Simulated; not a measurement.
## C₃H₆AlI, SMILES C=C(I)[CH2][AlH2]: energies of removing a hydrogen, step by step

Computed with the DFT code, driven from Python.

Run as a notebook:

```python
import dft as az
```

```python
def energy_of(molecule, charge=0, unpaired=0):
    calc = molecule.calculation().basis(gaussian="def2-SVP").functional("r2scan0")
    if charge:
        calc = calc.charge(charge)
    if unpaired:
        calc = calc.spin("collinear", total=unpaired)
    return calc.run(threads=1, backend="cpu").report["free_energy_ev"]
```

```python
def without(molecule, index):
    rest = az.Crystal.molecule()
    for i, site in enumerate(molecule.cartesian_sites):
        if i != index:
            rest = rest.atom(site.symbol, site.position_ang)
    return rest
```

```python
geometry = (
    az.Crystal.molecule()
    .atom("C", [-1.5537, -0.0493, -0.7596])
    .atom("C", [-0.3122, 0.2896, -0.9361])
    .atom("I", [0.516, 0.1591, -2.8789])
    .atom("C", [0.6155, 0.7476, 0.2174])
    .atom("Al", [1.0434, -0.8162, 1.372])
    .atom("H", [-2.2048, -0.3026, -1.6185])
    .atom("H", [-2.0427, 0.0646, 0.2105])
    .atom("H", [1.5233, 1.1988, -0.1647])
    .atom("H", [0.0129, 1.5241, 0.8607])
    .atom("H", [2.5788, -1.2084, 1.5918])
    .atom("H", [-0.1113, -1.6643, 2.1261])
)
```

```python
whole = energy_of(geometry, 0)
hydrogen = energy_of(az.Crystal.molecule().atom("H", (0, 0, 0)), 0, 1)
print(f"E(molecule) = {whole:.5f} eV, E(H) = {hydrogen:.5f} eV")
for index in [6, 8, 10]:
    radical = energy_of(without(geometry, index), 0, 1)
    print(f"H{index}: homolysis {(radical + hydrogen - whole):.3f} eV")
```

    E(molecule) = -17899.96798 eV, E(H) = -13.58464 eV
    H6: homolysis 4.923 eV
    H8: homolysis 4.296 eV
    H10: homolysis 3.669 eV

Reading the output:
- Total energies depend on the basis set; only differences at equal settings carry meaning.
- The geometry is a force-field or estimated start, not a minimum of this method, and the basis set is short of its limit. All parts are taken at fixed geometry, without zero-point energy.
- def2 sets replace the cores of elements past krypton by effective core potentials.
- The spin-orbit lowering of heavy atoms is left out.
- It ran for 92 s on 1 thread of Arm Neoverse V1 (shared host), peak memory 0.49 GiB.
